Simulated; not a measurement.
# C2N: one candidate of a structure search, part 2 of 3

Where does this trial cell of C2N go when cell and atoms are let free?

DFT PBE, scalar-relativistic, plane waves, PAW. Earlier steps stand in the parts before.

## Step 4: Rough relaxation on the coarse mesh

File input.yaml:

```yaml
crystal:
  lattice:
    - [2.8639711, 0.0, 0.0]
    - [-1.43198555, 2.48027173, 0.0]
    - [0.0, 0.0, 4.63804207]
  atoms:
    - { symbol: C, position: [0.33333333, 0.66666667, 0.25] }
    - { symbol: C, position: [0.66666667, 0.33333333, 0.75] }
    - { symbol: "N", position: [0.0, 0.0, 0.0] }
basis:
  ecutwfc: 420
kpoints:
  mp_grid: { grid: [6, 6, 4] }
hamiltonian:
  xc: pbe
scf:
  occupations: { method: gaussian, width: 0.1 }
  lower_state_search: "off"
output:
  forces: true
  stress: true
  eigenvalues: true
relax:
  adjacent_minimum: "off"
  f_tol: 0.04
  max_steps: 70
  cell: { stress_tol: 0.4 }
```

Command:

```console
dft run input.yaml --threads 1 --pin off --max-ram 2560MiB --backend cpu --events-out ev --progress --plain --runs-dir out
```

The program printed:

```text
Warning: RAYON_NUM_THREADS=1 ignored (pool sized by the plan → 1); use --threads N
Engine: dft, x86_64-unknown-linux-gnu
Pseudopotentials: kind: paw
Pseudopotential: C, paw, valence charge 4, recommended cutoff 420 eV (normal), C.paw
Pseudopotential: N, paw, valence charge 5, recommended cutoff 420 eV (normal), N.paw
Functional definition: PBE
  parameter kappa = 0.804
  parameter beta = 0.06672455060314922
  exchange = pbe_x(kappa = kappa, mu = beta*pi^2/3)
  correlation = pbe_c(beta = beta)
Crystal: 3 atoms, lattice volume = 32.946 Å³
Basis set: ecut = 420 eV, 639 PW (Γ), exchange–correlation on 40×40×64 points (8 copies of the dense FFT grid, shifted against one another)
Bands: 11, of which v1, the nominal top of the filled ones, is band 7 counted from 1 (6 counted from 0)
Symmetry: 12 space group operations
Space group: P-3m1 (ITA 164), of the structure as read, at distance tolerance 3.2e-5 Å
k-points: 24 of 144
Non-local potential: C, projectors of the file, l = 0: 2, l = 1: 2, l = 2: 1
Non-local potential: N, projectors of the file, l = 0: 2, l = 1: 2, l = 2: 1
PAW form: soft (Blöchl's): semilocal exchange-correlation on the pseudo side does not see the compensation charge
PAW one-centre angular grid: C, 110 points (default); XC on 64 Gauss nodes
PAW one-centre angular grid: N, 110 points (default); XC on 64 Gauss nodes
Initial density: superposition of atomic densities (neutral atoms: chi_scale 0, normalization atom), corrected by the library's trained network
Initial wavefunctions: pseudopotential atomic-orbital guess
Functional: x = pbe(κ = 0.804, μ = 0.2195149727645171), c = pbe(β = 0.06672455060314922)
SCF iter   1: F=—  HF=-873.805010 eV  |F-HF|=—  |Δ(HF+E_count)|=         —  Δρ=7.29e-3  dr2=2.57e-2  ethr=1.77e-3  ⟨swp⟩=4.1  Hψ=1394  notcnv=0
preconditioner: auto → none  [metal: Δε(μ)=0.074 eV  Ē_g=9.288 eV  σ=0.100 eV  W_gap=0.40  n_scr=2 (ndim 8)  ℏωp=23.3 eV  f_vac=0.000  D(μ)=1.67/eV (n_scr^D=22)  sad-step TF]
SCF iter   2: F=—  HF=-873.801640 eV  |F-HF|=—  |Δ(HF+E_count)|=   3.37e-3  Δρ=4.68e-3  dr2=1.09e-2  ethr=1.98e-4  ⟨swp⟩=1.0  Hψ=456  notcnv=0
SCF iter   3: F=—  HF=-873.800376 eV  |F-HF|=—  |Δ(HF+E_count)|=   1.26e-3  Δρ=1.25e-3  dr2=1.22e-3  ethr=8.39e-5  ⟨swp⟩=1.6  Hψ=289  notcnv=0
SCF iter   4: F=—  HF=-873.800096 eV  |F-HF|=—  |Δ(HF+E_count)|=   2.79e-4  Δρ=4.84e-4  dr2=7.94e-5  ethr=9.41e-6  ⟨swp⟩=2.2  Hψ=341  notcnv=0
SCF iter   5: F=—  HF=-873.800118 eV  |F-HF|=—  |Δ(HF+E_count)|=   2.14e-5  Δρ=1.82e-4  dr2=1.51e-5  ethr=6.11e-7  ⟨swp⟩=2.2  Hψ=337  notcnv=0
SCF iter   6: F=—  HF=-873.800116 eV  |F-HF|=—  |Δ(HF+E_count)|=   1.83e-6  Δρ=5.32e-5  dr2=1.49e-6  ethr=1.16e-7  ⟨swp⟩=1.5  Hψ=273  notcnv=0
SCF iter   7: F=—  HF=-873.800116 eV  |F-HF|=—  |Δ(HF+E_count)|=   2.33e-7  Δρ=1.51e-5  dr2=1.25e-7  ethr=1.15e-8  ⟨swp⟩=1.5  Hψ=274  notcnv=0
SCF iter   8: F=-873.800116 eV  HF=-873.800116 eV  |F-HF|=1.96e-10  |Δ(HF+E_count)|=   1.94e-8  Δρ=8.84e-7  dr2=2.78e-10  ethr=7.69e-10  ⟨swp⟩=4.6  Hψ=803  notcnv=0
the search or the solves at the SCF's close seem to have found levels that the self-consistency loop had missed (the run counts 3). By its estimate they hold under 1e-12 electrons; where the run keeps them, the occupations were computed again with them
SCF 1 converged in 8 iterations: F = -873.800116 eV  dr2 = 2.78e-10
relax step   1: F+E_penalty+E_count = -873.80011571 eV  Δ(F+E_penalty+E_count) = +0.000e0 eV  max|allowed force component| = 1.832e0 eV/Å  Δτ_max = 0.0000 Å  P = -31.857 GPa  Ω = 32.946 Å³  (8 SCF iters, dr2 threshold 1.00e-7 eV, accepted)
[... from here on, the SCF cycles and remarks between the steps are left out ...]
relax step   2: F+E_penalty+E_count = -874.69917773 eV  Δ(F+E_penalty+E_count) = -8.991e-1 eV  max|allowed force component| = 8.880e-1 eV/Å  Δτ_max = 0.0429 Å  P = -24.619 GPa  Ω = 28.653 Å³  energy of the carried Pulay correction = +1.198e-2 eV  (6 SCF iters, dr2 threshold 3.00e-7 eV, accepted)
relax step   3: F+E_penalty+E_count = -875.17680773 eV  Δ(F+E_penalty+E_count) = -4.776e-1 eV  max|allowed force component| = 1.107e-1 eV/Å  Δτ_max = 0.0223 Å  P = -11.231 GPa  Ω = 24.924 Å³  energy of the carried Pulay correction = +2.384e-2 eV  (6 SCF iters, dr2 threshold 3.00e-7 eV, accepted)
relax step   4: F+E_penalty+E_count = -875.32915019 eV  Δ(F+E_penalty+E_count) = -1.523e-1 eV  max|allowed force component| = 3.863e-1 eV/Å  Δτ_max = 0.0731 Å  P = +2.324 GPa  Ω = 21.522 Å³  energy of the carried Pulay correction = +3.607e-2 eV  (6 SCF iters, dr2 threshold 3.00e-7 eV, accepted)
relax step   5: F+E_penalty+E_count = -875.63742047 eV  Δ(F+E_penalty+E_count) = -3.083e-1 eV  max|allowed force component| = 1.073e0 eV/Å  Δτ_max = 0.0704 Å  P = -0.574 GPa  Ω = 20.566 Å³  energy of the carried Pulay correction = +3.979e-2 eV  (6 SCF iters, dr2 threshold 3.00e-7 eV, accepted)
relax step   6: F+E_penalty+E_count = -876.10765669 eV  Δ(F+E_penalty+E_count) = -4.702e-1 eV  max|allowed force component| = 1.803e0 eV/Å  Δτ_max = 0.0748 Å  P = -6.526 GPa  Ω = 19.698 Å³  energy of the carried Pulay correction = +4.328e-2 eV  (6 SCF iters, dr2 threshold 3.00e-7 eV, accepted)
relax step   7: F+E_penalty+E_count = -876.60969941 eV  Δ(F+E_penalty+E_count) = -5.020e-1 eV  max|allowed force component| = 2.460e0 eV/Å  Δτ_max = 0.0931 Å  P = -5.457 GPa  Ω = 18.468 Å³  energy of the carried Pulay correction = +4.842e-2 eV  (6 SCF iters, dr2 threshold 3.00e-7 eV, accepted)
relax step   8: F+E_penalty+E_count = -877.26186872 eV  Δ(F+E_penalty+E_count) = -6.522e-1 eV  max|allowed force component| = 2.945e0 eV/Å  Δτ_max = 0.1708 Å  P = +4.463 GPa  Ω = 17.117 Å³  energy of the carried Pulay correction = +5.434e-2 eV  (6 SCF iters, dr2 threshold 3.00e-7 eV, accepted)
relax step   9: F+E_penalty+E_count = -877.78993229 eV  Δ(F+E_penalty+E_count) = -5.281e-1 eV  max|allowed force component| = 1.242e0 eV/Å  Δτ_max = 0.1949 Å  P = +19.745 GPa  Ω = 16.674 Å³  energy of the carried Pulay correction = +5.635e-2 eV  (6 SCF iters, dr2 threshold 3.00e-7 eV, accepted)
relax step  10: F+E_penalty+E_count = -878.25253312 eV  Δ(F+E_penalty+E_count) = -4.626e-1 eV  max|allowed force component| = 1.550e-1 eV/Å  Δτ_max = 0.1936 Å  P = +5.835 GPa  Ω = 18.354 Å³  energy of the carried Pulay correction = +4.891e-2 eV  (6 SCF iters, dr2 threshold 3.00e-7 eV, accepted)
relax step  11: F+E_penalty+E_count = -878.59857944 eV  Δ(F+E_penalty+E_count) = -3.460e-1 eV  max|allowed force component| = 3.546e-1 eV/Å  Δτ_max = 0.0836 Å  P = +3.472 GPa  Ω = 19.243 Å³  energy of the carried Pulay correction = +4.515e-2 eV  (6 SCF iters, dr2 threshold 3.00e-7 eV, accepted)
relax step  12: F+E_penalty+E_count = -878.87609094 eV  Δ(F+E_penalty+E_count) = -2.775e-1 eV  max|allowed force component| = 7.017e-1 eV/Å  Δτ_max = 0.0823 Å  P = +7.085 GPa  Ω = 19.960 Å³  energy of the carried Pulay correction = +4.222e-2 eV  (6 SCF iters, dr2 threshold 3.00e-7 eV, accepted)
relax step  13: F+E_penalty+E_count = -879.28272550 eV  Δ(F+E_penalty+E_count) = -4.066e-1 eV  max|allowed force component| = 7.468e-1 eV/Å  Δτ_max = 0.1021 Å  P = +8.396 GPa  Ω = 20.802 Å³  energy of the carried Pulay correction = +3.886e-2 eV  (6 SCF iters, dr2 threshold 3.00e-7 eV, accepted)
relax step  14: F+E_penalty+E_count = -879.57602120 eV  Δ(F+E_penalty+E_count) = -2.933e-1 eV  max|allowed force component| = 1.929e-2 eV/Å  Δτ_max = 0.0880 Å  P = +9.507 GPa  Ω = 21.530 Å³  energy of the carried Pulay correction = +3.604e-2 eV  (6 SCF iters, dr2 threshold 3.00e-7 eV, accepted)
relax step  15: F+E_penalty+E_count = -879.70485348 eV  Δ(F+E_penalty+E_count) = -1.288e-1 eV  max|allowed force component| = 3.013e-1 eV/Å  Δτ_max = 0.0218 Å  P = +0.816 GPa  Ω = 22.918 Å³  energy of the carried Pulay correction = +3.087e-2 eV  (6 SCF iters, dr2 threshold 3.00e-7 eV, accepted)
relax step  16: F+E_penalty+E_count = -879.88413833 eV  Δ(F+E_penalty+E_count) = -1.793e-1 eV  max|allowed force component| = 1.583e-1 eV/Å  Δτ_max = 0.0159 Å  P = +1.870 GPa  Ω = 23.746 Å³  energy of the carried Pulay correction = +2.791e-2 eV  (6 SCF iters, dr2 threshold 3.00e-7 eV, accepted)
relax step  17: F+E_penalty+E_count = -880.02702222 eV  Δ(F+E_penalty+E_count) = -1.429e-1 eV  max|allowed force component| = 8.807e-2 eV/Å  Δτ_max = 0.0112 Å  P = +5.199 GPa  Ω = 24.460 Å³  energy of the carried Pulay correction = +2.542e-2 eV  (6 SCF iters, dr2 threshold 3.00e-7 eV, accepted)
relax step  18: F+E_penalty+E_count = -880.18473714 eV  Δ(F+E_penalty+E_count) = -1.577e-1 eV  max|allowed force component| = 1.809e-1 eV/Å  Δτ_max = 0.0094 Å  P = +6.450 GPa  Ω = 25.255 Å³  energy of the carried Pulay correction = +2.273e-2 eV  (6 SCF iters, dr2 threshold 3.00e-7 eV, accepted)
relax step  19: F+E_penalty+E_count = -880.28895136 eV  Δ(F+E_penalty+E_count) = -1.042e-1 eV  max|allowed force component| = 5.093e-1 eV/Å  Δτ_max = 0.0212 Å  P = +5.696 GPa  Ω = 26.198 Å³  energy of the carried Pulay correction = +1.962e-2 eV  (6 SCF iters, dr2 threshold 3.00e-7 eV, accepted)
relax step  20: F+E_penalty+E_count = -880.36743108 eV  Δ(F+E_penalty+E_count) = -7.848e-2 eV  max|allowed force component| = 3.415e-1 eV/Å  Δτ_max = 0.0058 Å  P = +3.595 GPa  Ω = 27.281 Å³  energy of the carried Pulay correction = +1.617e-2 eV  (6 SCF iters, dr2 threshold 3.00e-7 eV, accepted)
relax step  21: F+E_penalty+E_count = -880.39025230 eV  Δ(F+E_penalty+E_count) = -2.282e-2 eV  max|allowed force component| = 3.276e-2 eV/Å  Δτ_max = 0.0086 Å  P = -1.754 GPa  Ω = 28.683 Å³  energy of the carried Pulay correction = +1.189e-2 eV  (6 SCF iters, dr2 threshold 3.00e-7 eV, accepted)
relax step  22: F+E_penalty+E_count = -880.39093652 eV  Δ(F+E_penalty+E_count) = -6.842e-4 eV  max|allowed force component| = 4.100e-2 eV/Å  Δτ_max = 0.0019 Å  P = +1.633 GPa  Ω = 28.354 Å³  energy of the carried Pulay correction = +1.288e-2 eV  (6 SCF iters, dr2 threshold 3.00e-7 eV, rejected (line search))
relax step  23: F+E_penalty+E_count = -880.39210757 eV  Δ(F+E_penalty+E_count) = -1.855e-3 eV  max|allowed force component| = 6.909e-4 eV/Å  Δτ_max = 0.0009 Å  P = -0.181 GPa  Ω = 28.489 Å³  energy of the carried Pulay correction = +1.247e-2 eV  (6 SCF iters, accepted)
relax step  24: F+E_penalty+E_count = -880.49186052 eV  Δ(F+E_penalty+E_count) = -9.975e-2 eV  max|allowed force component| = 7.001e-4 eV/Å  Δτ_max = 0.0000 Å  P = +2.668 GPa  Ω = 28.489 Å³  stress off target by 8.38e0 GPa  SCF on the basis re-selected at this cell (its energy is not comparable with the rows above)  (6 SCF iters)
relax step  25: F+E_penalty+E_count = -880.51580214 eV  Δ(F+E_penalty+E_count) = -2.394e-2 eV  max|allowed force component| = 1.118e-3 eV/Å  Δτ_max = 0.0000 Å  P = +2.013 GPa  Ω = 29.064 Å³  energy of the carried Pulay correction = -2.756e-3 eV  (6 SCF iters, dr2 threshold 3.00e-7 eV, accepted)
relax step  26: F+E_penalty+E_count = -880.53885713 eV  Δ(F+E_penalty+E_count) = -2.305e-2 eV  max|allowed force component| = 1.921e-4 eV/Å  Δτ_max = 0.0000 Å  P = +1.272 GPa  Ω = 29.894 Å³  energy of the carried Pulay correction = -6.691e-3 eV  (6 SCF iters, dr2 threshold 3.00e-7 eV, accepted)
relax step  27: F+E_penalty+E_count = -880.55009393 eV  Δ(F+E_penalty+E_count) = -1.124e-2 eV  max|allowed force component| = 2.512e-4 eV/Å  Δτ_max = 0.0000 Å  P = +0.254 GPa  Ω = 31.013 Å³  energy of the carried Pulay correction = -1.188e-2 eV  (6 SCF iters, dr2 threshold 3.00e-7 eV, accepted)
relax step  28: F+E_penalty+E_count = -880.54953877 eV  Δ(F+E_penalty+E_count) = +5.552e-4 eV  max|allowed force component| = 3.260e-4 eV/Å  Δτ_max = 0.0000 Å  P = +0.000 GPa  Ω = 31.326 Å³  energy of the carried Pulay correction = -1.331e-2 eV  (6 SCF iters, dr2 threshold 3.00e-7 eV, accepted)
relax step  29: F+E_penalty+E_count = -880.58094804 eV  Δ(F+E_penalty+E_count) = -3.141e-2 eV  max|allowed force component| = 3.270e-4 eV/Å  Δτ_max = 0.0000 Å  P = +1.132 GPa  Ω = 31.326 Å³  stress off target by 2.48e0 GPa  SCF on the basis re-selected at this cell (its energy is not comparable with the rows above)  (6 SCF iters)
relax step  30: F+E_penalty+E_count = -880.58738383 eV  Δ(F+E_penalty+E_count) = -6.436e-3 eV  max|allowed force component| = 5.285e-5 eV/Å  Δτ_max = 0.0000 Å  P = +0.558 GPa  Ω = 32.278 Å³  energy of the carried Pulay correction = -4.254e-3 eV  (6 SCF iters, dr2 threshold 3.00e-7 eV, accepted)
relax step  31: F+E_penalty+E_count = -880.58602386 eV  Δ(F+E_penalty+E_count) = +1.360e-3 eV  max|allowed force component| = 7.820e-5 eV/Å  Δτ_max = 0.0000 Å  P = +0.033 GPa  Ω = 33.210 Å³  energy of the carried Pulay correction = -9.301e-3 eV  (5 SCF iters, dr2 threshold 3.00e-7 eV, accepted)
relax step  32: F+E_penalty+E_count = -880.59909516 eV  Δ(F+E_penalty+E_count) = -1.307e-2 eV  max|allowed force component| = 7.838e-5 eV/Å  Δτ_max = 0.0000 Å  P = +0.223 GPa  Ω = 33.210 Å³  stress off target by 8.27e-1 GPa  SCF on the basis re-selected at this cell (its energy is not comparable with the rows above)  (5 SCF iters)
relax step  33: F+E_penalty+E_count = -880.59841582 eV  Δ(F+E_penalty+E_count) = +6.793e-4 eV  max|allowed force component| = 5.319e-6 eV/Å  Δτ_max = 0.0000 Å  P = +0.046 GPa  Ω = 33.866 Å³  energy of the carried Pulay correction = -2.847e-3 eV  (5 SCF iters, dr2 threshold 3.00e-7 eV, accepted)
relax step  34: F+E_penalty+E_count = -880.59736347 eV  Δ(F+E_penalty+E_count) = +1.052e-3 eV  max|allowed force component| = 5.298e-6 eV/Å  Δτ_max = 0.0000 Å  P = -0.005 GPa  Ω = 34.131 Å³  energy of the carried Pulay correction = -4.102e-3 eV  (6 SCF iters, accepted)
relax step  35: F+E_penalty+E_count = -880.60226050 eV  Δ(F+E_penalty+E_count) = -4.897e-3 eV  max|allowed force component| = 5.210e-6 eV/Å  Δτ_max = 0.0000 Å  P = +0.060 GPa  Ω = 34.131 Å³  stress off target by 2.69e-1 GPa  SCF on the basis re-selected at this cell (its energy is not comparable with the rows above)  (5 SCF iters)
basis re-selected at this cell: Δ(F+E_penalty+E_count) = -4.897e-3 eV, ΔP = +0.065 GPa vs the last step (what re-selecting the basis moved, of the pressure what is left beyond the Pulay correction that the steps carried, after the strain that the cell walked since its last selection, with what the two solves' SCF thresholds leave and, on support functions, any second-order correction that the steps lacked; it is no measure of the basis error at this ecutwfc). The dense FFT grid was sized anew with the basis: this SCF ran on 18×18×48 points, the steps before it on 18×18×45, so part of this shift can come from that change (see relax.cell in the input reference). This SCF's stress stands 2.69e-1 GPa from its target on what of the cell is left free (relax.cell.stress_tol is 4.00e-1 GPa) and its largest allowed force component is 5.21e-6 eV/Å (relax.f_tol is 4.00e-2 eV/Å): within both
SCF converged after 5 iterations
Free energy (F): -880.602260 eV
Harris-Foulkes:  -880.602260 eV  (|F-HF|=2.31e-10)
Internal energy: -880.578256 eV  (E = F + TS)
E sigma→0 (E₀):  -880.590258 eV
Entropy (-TS):   -0.024004 eV (-8.001 meV/atom)
Fermi energy:    3.254924 eV
--- Per-component energies (eV) ---
  E_band       = -60.604490
  E_kinetic    = 299.121252
  E_local      = -643.696612  (includes V_loc(G=0)·N_el)
  E_nonlocal   = 103.352668
  E_hartree    = 200.210458
  E_xc         = -151.884432
  E_vxc        = -189.434534  (∫ρ·V_xc dr)
  E_paw        = -323.904290  (= ΣΔE_a)
  E_vpaw       = -30.368180  (= ΣTr[D̂ρ^β])
  E_aug_tail   = 0.000086  (compensation charges beyond the density's cutoff)
  E_ewald      = -363.777388
  E_smearing   = -0.024004  (= −TS)
  E_closure    = 0.000000  (closes the sum)
  Σ components = -880.602260   (vs F -880.602260, Δ=0.00e0)
--- Forces (eV/Å), atoms counted from 1 ---
  atom   1  C     -0.00000000     0.00000000    -0.00000521
  atom   2  C      0.00000000    -0.00000000     0.00000521
  atom   3  N      0.00000000     0.00000000     0.00000000
  max |Σ_I F_I| component: 3.70e-17 eV/Å
--- Stress (GPa, compression-positive) ---
       -0.043858      -0.000000       0.000000
       -0.000000      -0.043858       0.000000
        0.000000       0.000000       0.268789
  P = ⅓ Tr σ = 0.0604 GPa (0.604 kbar)
--- Band table (eV; the first three rows and the last of 24) ---
  k-point 0: bands = ["-16.5019", "-11.5229", "-4.3972", "0.5638", "0.5638", "0.9474", "6.0393", "6.0393", "9.2728", "12.4497", "12.4497"]
  k-point 1: bands = ["-16.5013", "-11.5278", "-4.3529", "0.5638", "0.5638", "0.8116", "6.0393", "6.0393", "9.8597", "12.4499", "12.4499"]
  k-point 2: bands = ["-16.5008", "-11.5326", "-4.3067", "0.5646", "0.5646", "0.6810", "6.0400", "6.0400", "10.8915", "12.0866", "12.4503"]
  k-point 23: bands = ["-9.2128", "-9.2128", "-7.6014", "-7.5249", "0.9363", "0.9363", "3.6414", "3.7720", "3.7720", "14.9035", "17.0568"]
--- Relaxed structure (31 steps of the walk, 30 accepted, 4 SCFs on fresh bases) ---
  F+E_penalty+E_count = -880.60226050 eV   max|allowed force component| = 5.210e-6 eV/Å   (the final SCF, on the basis selected at the relaxed cell)
  cell:  # Å, volume = 34.1314 Å³
    - [2.404069957765469, 8.694754960431667e-33, 6.564497606261463e-17]
    - [-1.2020349788827345, 2.0819856558998784, -3.2822488031307315e-17]
    - [1.0630839136557013e-16, -3.325084975004496e-32, 6.819137713616148]
  atoms:
    - { symbol: C, position: [0.3333333333333333, 0.6666666666666665, 0.5000000235732238] }
    - { symbol: C, position: [0.6666666666666666, 0.33333333333333326, 0.49999997642677607] }
    - { symbol: N, position: [-1.0078446715497848e-33, -8.972883981579568e-34, -2.119950631354879e-18] }
```

It took 58 s on 1 thread of Intel Xeon at 2.50GHz (Skylake/Cascade Lake), shared host; peak memory 0.31 GiB.

Step by step:

```
step  energy from step 1 (eV/cell)  largest force component (eV/Å)  pressure (GPa)  volume (Å³)
   1                        0.0000                          1.8325          -31.86        32.95
   2                       -0.8991                          0.8880          -24.62        28.65
   3                       -1.3767                          0.1107          -11.23        24.92
   4                       -1.5290                          0.3863            2.32        21.52
   5                       -1.8373                          1.0732           -0.57        20.57
   6                       -2.3075                          1.8027           -6.53        19.70
   7                       -2.8096                          2.4597           -5.46        18.47
   8                       -3.4618                          2.9448            4.46        17.12
   9                       -3.9898                          1.2418           19.74        16.67
  10                       -4.4524                          0.1550            5.84        18.35
  11                       -4.7985                          0.3546            3.47        19.24
  12                       -5.0760                          0.7017            7.08        19.96
  13                       -5.4826                          0.7468            8.40        20.80
  14                       -5.7759                          0.0193            9.51        21.53
  15                       -5.9047                          0.3013            0.82        22.92
  16                       -6.0840                          0.1583            1.87        23.75
  17                       -6.2269                          0.0881            5.20        24.46
  18                       -6.3846                          0.1809            6.45        25.25
  19                       -6.4888                          0.5093            5.70        26.20
  20                       -6.5673                          0.3415            3.59        27.28
  21                       -6.5901                          0.0328           -1.75        28.68
  22                       -6.5908                          0.0410            1.63        28.35
  23                       -6.5920                          0.0007           -0.18        28.49
  24                       -6.6917                          0.0007            2.67        28.49
  25                       -6.7157                          0.0011            2.01        29.06
  26                       -6.7387                          0.0002            1.27        29.89
  27                       -6.7500                          0.0003            0.25        31.01
  28                       -6.7494                          0.0003            0.00        31.33
  29                       -6.7808                          0.0003            1.13        31.33
  30                       -6.7873                          0.0001            0.56        32.28
  31                       -6.7859                          0.0001            0.03        33.21
  32                       -6.7990                          0.0001            0.22        33.21
  33                       -6.7983                          0.0000            0.05        33.87
  34                       -6.7972                          0.0000            0.00        34.13
  35                       -6.8021                          0.0000            0.06        34.13
```

Step 1 is the start. Steps 24, 29, 32, 35 each repeat the geometry before them on a plane-wave basis chosen anew, so the energy can jump there without any move. Step 22 was tried and not accepted. The walk judges its steps with a correction for the finite basis (Pulay term) that this column leaves out, so accepted steps can climb here and lower ones be refused.

|  | before | after | change |
| --- | --- | --- | --- |
| a (Å) | 2.864 | 2.404 | -16.1 % |
| b (Å) | 2.864 | 2.404 | -16.1 % |
| c (Å) | 4.638 | 6.819 | +47.0 % |
| volume (Å³/atom) | 10.98 | 11.38 | +3.6 % |
| shortest distance (Å) | 2.020 | 1.388 | -31.3 % |
| space group (0.01 Å) | P-3m1 | P6/mmm | changed |

[end of part 2 of 3]
